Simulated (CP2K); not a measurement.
# B3LYP/6-31G(d) (spherical functions) run of CH3Cl3Si (methyltrichlorosilane)

What is the energy change on altering one bond length of CH3Cl3Si (methyltrichlorosilane) at B3LYP/6-31G* (spherical functions)? 

Program for the calculation: CP2K 2026.2.

3 further runs of the same task are left out: 3 that didn't finish.

### Step 1. Starting point

The species is CH3Cl3Si (8 atoms), meant as a singlet with charge 0. SMILES: `C[Si](Cl)(Cl)Cl`. The coordinates come from a PBE0-D4/def2-TZVP relaxation.

Bond lengths: C1–Si2 1.841 Å, Si2–Cl3 2.039 Å, Si2–Cl4 2.039 Å, Si2–Cl5 2.039 Å, C1–H6 1.092 Å, C1–H7 1.092 Å, C1–H8 1.092 Å. Some angles: C1–Si2–Cl3 110.7°, C1–Si2–Cl4 110.7°, C1–Si2–Cl5 110.6°, Cl3–Si2–Cl4 108.3°, Cl3–Si2–Cl5 108.3°, Cl4–Si2–Cl5 108.3°, Si2–C1–H6 110.0°, Si2–C1–H7 110.0°, Si2–C1–H8 110.0°, H6–C1–H7 109.0°.

### Step 2. A single-point energy at B3LYP/6-31G(d) (spherical functions)

Contents of job.inp:

```
&FORCE_EVAL
    METHOD Quickstep
    &DFT
        BASIS_SET_FILE_NAME ./6_31gs.basis
        POTENTIAL_FILE_NAME POTENTIAL
        &QS
            METHOD GAPW
            EPS_DEFAULT 1.0E-10
        &END QS
        &MGRID
            CUTOFF 280
            REL_CUTOFF 50
            NGRIDS 4
        &END MGRID
        &POISSON
            PERIODIC NONE
            POISSON_SOLVER MULTIPOLE
        &END POISSON
        &SCF
            SCF_GUESS ATOMIC
            EPS_SCF 1.0E-07
            MAX_SCF 80
            ADDED_MOS 5
            &DIAGONALIZATION
                ALGORITHM STANDARD
            &END DIAGONALIZATION
            &MIXING
                METHOD DIRECT_P_MIXING
                ALPHA 0.4
            &END MIXING
        &END SCF
        &XC
            &XC_FUNCTIONAL
                &HYB_GGA_XC_B3LYP
                &END HYB_GGA_XC_B3LYP
            &END XC_FUNCTIONAL
            &HF
                FRACTION 0.2
                &SCREENING
                    EPS_SCHWARZ 1.0E-10
                &END SCREENING
                &MEMORY
                    MAX_MEMORY 1050
                &END MEMORY
            &END HF
        &END XC
        &PRINT
            &MOMENTS
                PERIODIC F
                REFERENCE COM
                MAX_MOMENT 1
            &END MOMENTS
            &MO ON
                ENERGIES T
                OCCUPATION_NUMBERS T
                NDIGITS 6
                &EACH
                    QS_SCF 0
                &END EACH
                ADD_LAST NUMERIC
            &END MO
            &LOWDIN ON
            &END LOWDIN
            &HIRSHFELD OFF
            &END HIRSHFELD
        &END PRINT
    &END DFT
    &SUBSYS
        &CELL
            ABC 11 10.6 11.1
            PERIODIC NONE
        &END CELL
        &COORD
            UNIT bohr
            C     -1.3774214    -0.5283674     1.2965411
            Si     1.0750652     0.3739768    -0.9990982
            Cl     4.4605095    -1.2094247    -0.0634948
            Cl     0.1245330    -0.8116374    -4.5395001
            Cl     1.5140486     4.2008612    -1.0843249
            H     -1.5958737    -2.5798541     1.3243201
            H     -0.8471642     0.1154623     3.1838106
            H     -3.1796532     0.3310800     0.7762995
        &END COORD
        &TOPOLOGY
            &CENTER_COORDINATES
            &END CENTER_COORDINATES
        &END TOPOLOGY
        &KIND C
            BASIS_SET 6-31Gs
            POTENTIAL ALL
            LEBEDEV_GRID 194
            RADIAL_GRID 100
        &END KIND
        &KIND Si
            BASIS_SET 6-31Gs
            POTENTIAL ALL
            LEBEDEV_GRID 194
            RADIAL_GRID 100
        &END KIND
        &KIND Cl
            BASIS_SET 6-31Gs
            POTENTIAL ALL
            LEBEDEV_GRID 194
            RADIAL_GRID 100
        &END KIND
        &KIND H
            BASIS_SET 6-31Gs
            POTENTIAL ALL
            LEBEDEV_GRID 194
            RADIAL_GRID 100
        &END KIND
    &END SUBSYS
&END FORCE_EVAL

&GLOBAL
    PROJECT_NAME job
    RUN_TYPE ENERGY
    PRINT_LEVEL MEDIUM
&END GLOBAL
```

On the command line:

```sh
OMP_NUM_THREADS=1 cp2k.psmp -i job.inp > job.out 2>&1
```

Standard output:

```text
CP2K| version string:                                       CP2K version 2026.2
[...]
 GLOBAL| Method name                                                        CP2K
[...]
 GLOBAL| Run type                                                         ENERGY
[...]
 DFT| Spin restricted Kohn-Sham (RKS) calculation                            RKS
 DFT| Multiplicity                                                             1
[...]
 DFT| Charge                                                                   0
[...]
 FUNCTIONAL| HYB_GGA_XC_B3LYP:
[...]
 QS| Method:                                                                GAPW
[...]
 QS| Density cutoff [a.u.]:                                                140.0
[...]
 QS| Relative density cutoff [a.u.]:                                        25.0
[...]
                             - Atoms:                                          8
[...]
                             - Spherical basis functions:                     92
[...]
 Number of electrons:                                                         74
[...]
     1 P_Mix/Diag. 0.40E+00    7.6     0.46013173     -1710.8270826189 -1.71E+03
[...]
    13 DIIS/Diag.  0.22E-06    1.5     0.00000008     -1710.1504812658  1.59E-12
  *** SCF run converged in    13 steps ***
[...]
  Overlap energy of the core charge distribution:               0.00000255071915
  Self energy of the core charge distribution:               -755.53185493051467
  Core Hamiltonian energy:                                   -964.20461661044465
  Hartree energy:                                             186.08295567798439
  Exchange-correlation energy:                                -15.86680224406197
  Hartree-Fock Exchange energy:                               -21.88594328459444
[...]
                     Mulliken Population Analysis
 #  Atom  Element  Kind  Atomic population                           Net charge
       1     C        1          6.648847                             -0.648847
       2     Si       2         13.414275                              0.585725
       3     Cl       3         17.183492                             -0.183492
       4     Cl       3         17.183268                             -0.183268
       5     Cl       3         17.182196                             -0.182196
       6     H        4          0.796396                              0.203604
       7     H        4          0.795864                              0.204136
       8     H        4          0.795661                              0.204339
 # Total charge                             74.000000                 -0.000000
[...]
  Dipole moment [Debye]
    X= -0.1681196E+01 Y= -0.6080646E+00 Z=  0.1570133E+01  Total=      2.3793866
 ENERGY| Total FORCE_EVAL ( QS ) energy [hartree]          -1710.150481265790177
[...]
```

Wall time 27 s (1 thread of Arm Neoverse V2, shared host); peak memory 0.76 GiB.

### Step 3. The distorted shape, same level

Contents of calc.inp:

```
&GLOBAL
  PROJECT calc
  RUN_TYPE ENERGY
  PRINT_LEVEL MEDIUM
&END GLOBAL

&FORCE_EVAL
  METHOD QS
  &DFT
    BASIS_SET_FILE_NAME ./6_31gs.basis
    POTENTIAL_FILE_NAME POTENTIAL
    &QS
      METHOD GAPW
      EPS_DEFAULT 1.0E-10
    &END QS
    &MGRID
      CUTOFF 280
      REL_CUTOFF 50
      NGRIDS 4
    &END MGRID
    &POISSON
      PERIODIC NONE
      POISSON_SOLVER MULTIPOLE
    &END POISSON
    &SCF
      SCF_GUESS ATOMIC
      EPS_SCF 1.0E-06
      MAX_SCF 50
      &OT
        MINIMIZER DIIS
        PRECONDITIONER FULL_ALL
      &END OT
      &OUTER_SCF
        EPS_SCF 1.0E-06
        MAX_SCF 8
      &END OUTER_SCF
    &END SCF
    &XC
      &XC_FUNCTIONAL
        &HYB_GGA_XC_B3LYP
        &END HYB_GGA_XC_B3LYP
      &END XC_FUNCTIONAL
      &HF
        FRACTION 0.2
        &SCREENING
          EPS_SCHWARZ 1.0E-10
        &END SCREENING
        &MEMORY
          MAX_MEMORY 1050
        &END MEMORY
      &END HF
    &END XC
    &PRINT
      &MOMENTS
        PERIODIC F
        REFERENCE COM
        MAX_MOMENT 1
      &END MOMENTS
      &MO_CUBES
        NLUMO 3
        NHOMO -1
        WRITE_CUBE F
      &END MO_CUBES
      &LOWDIN ON
      &END LOWDIN
      &HIRSHFELD OFF
      &END HIRSHFELD
    &END PRINT
  &END DFT
  &SUBSYS
    &CELL
      ABC 11 10.6 12.6
      PERIODIC NONE
    &END CELL
    &COORD
      C     -0.326503     0.222316     2.184889
      Si     0.971297     0.699816     0.970089
      Cl     2.762797    -0.138084     1.465189
      Cl     0.065900    -0.429500    -2.402200
      Cl     1.203597     2.724916     0.924989
      H     -0.442103    -0.863284     2.199589
      H     -0.045903     0.563016     3.183589
      H     -1.280203     0.677116     1.909589
    &END COORD
    &TOPOLOGY
      &CENTER_COORDINATES
      &END CENTER_COORDINATES
    &END TOPOLOGY
    &KIND C
      BASIS_SET 6-31Gs
      POTENTIAL ALL
      LEBEDEV_GRID 194
      RADIAL_GRID 100
    &END KIND
    &KIND Si
      BASIS_SET 6-31Gs
      POTENTIAL ALL
      LEBEDEV_GRID 194
      RADIAL_GRID 100
    &END KIND
    &KIND Cl
      BASIS_SET 6-31Gs
      POTENTIAL ALL
      LEBEDEV_GRID 194
      RADIAL_GRID 100
    &END KIND
    &KIND H
      BASIS_SET 6-31Gs
      POTENTIAL ALL
      LEBEDEV_GRID 194
      RADIAL_GRID 100
    &END KIND
  &END SUBSYS
&END FORCE_EVAL
```

On the command line:

```sh
OMP_NUM_THREADS=1 cp2k.psmp -i calc.inp -o calc.out
```

Standard output, cut to the lines that bear on the results:

```text
CP2K| version string:                                       CP2K version 2026.2
[...]
 GLOBAL| Method name                                                        CP2K
[...]
 GLOBAL| Run type                                                         ENERGY
[...]
 DFT| Spin restricted Kohn-Sham (RKS) calculation                            RKS
 DFT| Multiplicity                                                             1
[...]
 DFT| Charge                                                                   0
[...]
 FUNCTIONAL| HYB_GGA_XC_B3LYP:
[...]
 QS| Method:                                                                GAPW
[...]
 QS| Density cutoff [a.u.]:                                                140.0
[...]
 QS| Relative density cutoff [a.u.]:                                        25.0
[...]
                             - Atoms:                                          8
[...]
                             - Spherical basis functions:                     92
[...]
 Number of electrons:                                                         74
[...]
     1 OT DIIS     0.15E+00    6.9     0.73827814     -1605.7154617476 -1.61E+03
[...]
    11 OT DIIS     0.15E+00    1.6     0.00000033     -1710.0144615762 -4.15E-09
  *** SCF run converged in    11 steps ***
[...]
  Overlap energy of the core charge distribution:               0.00000254149890
  Self energy of the core charge distribution:               -755.53185493051467
  Core Hamiltonian energy:                                   -964.51282349913060
  Hartree energy:                                             186.41051358731184
  Exchange-correlation energy:                                -15.74006843062839
  Hartree-Fock Exchange energy:                               -21.84036998828765
[...]
                     Mulliken Population Analysis
 #  Atom  Element  Kind  Atomic population                           Net charge
       1     C        1          6.666934                             -0.666934
       2     Si       2         13.345581                              0.654419
       3     Cl       3         17.124785                             -0.124785
       4     Cl       3         17.427589                             -0.427589
[...]
  Dipole moment [Debye]
    X= -0.5919674E-01 Y=  0.1417592E+01 Z=  0.7568339E+01  Total=      7.7001841
[...]
 HOMO - LUMO gap [eV] :    1.822849
 ENERGY| Total FORCE_EVAL ( QS ) energy [hartree]          -1710.014461576235590
[...]
```

Run time: 1.7 min. Hardware: 1 thread of Arm Neoverse V2, shared host; peak memory 0.8 GiB.

### Step 4. Outcome

Level: B3LYP/6-31G* (spherical functions).

| quantity | value |
| --- | --- |
| first shape: total energy | -1710.15048 Eh |
| first shape: dipole moment | 2.38 D |
| first shape: HOMO energy | -8.85 eV |
| first shape: LUMO energy | 0.06 eV |
| first shape: HOMO–LUMO gap | 8.91 eV |
| distorted shape: total energy | -1710.01446 Eh |
| distorted shape: dipole moment | 7.70 D |
| distorted shape: HOMO energy | -6.82 eV |
| distorted shape: LUMO energy | -4.99 eV |
| distorted shape: HOMO–LUMO gap | 1.82 eV |
| energy change with the Si2–Cl4 bond stretched from 2.039 to 3.670 Å | 3.701 eV |

One bond (distorted shape) is far stretched, which a spin-restricted single reference describes badly; a broken-symmetry solution may lie lower. With the Si2–Cl4 bond stretched from 2.039 to 3.670 Å the energy rises by 3.70 eV (85 kcal/mol). The first shape isn't relaxed at this level, so the change isn't measured from a minimum. A restricted reference can't describe the breaking bond well at this length.
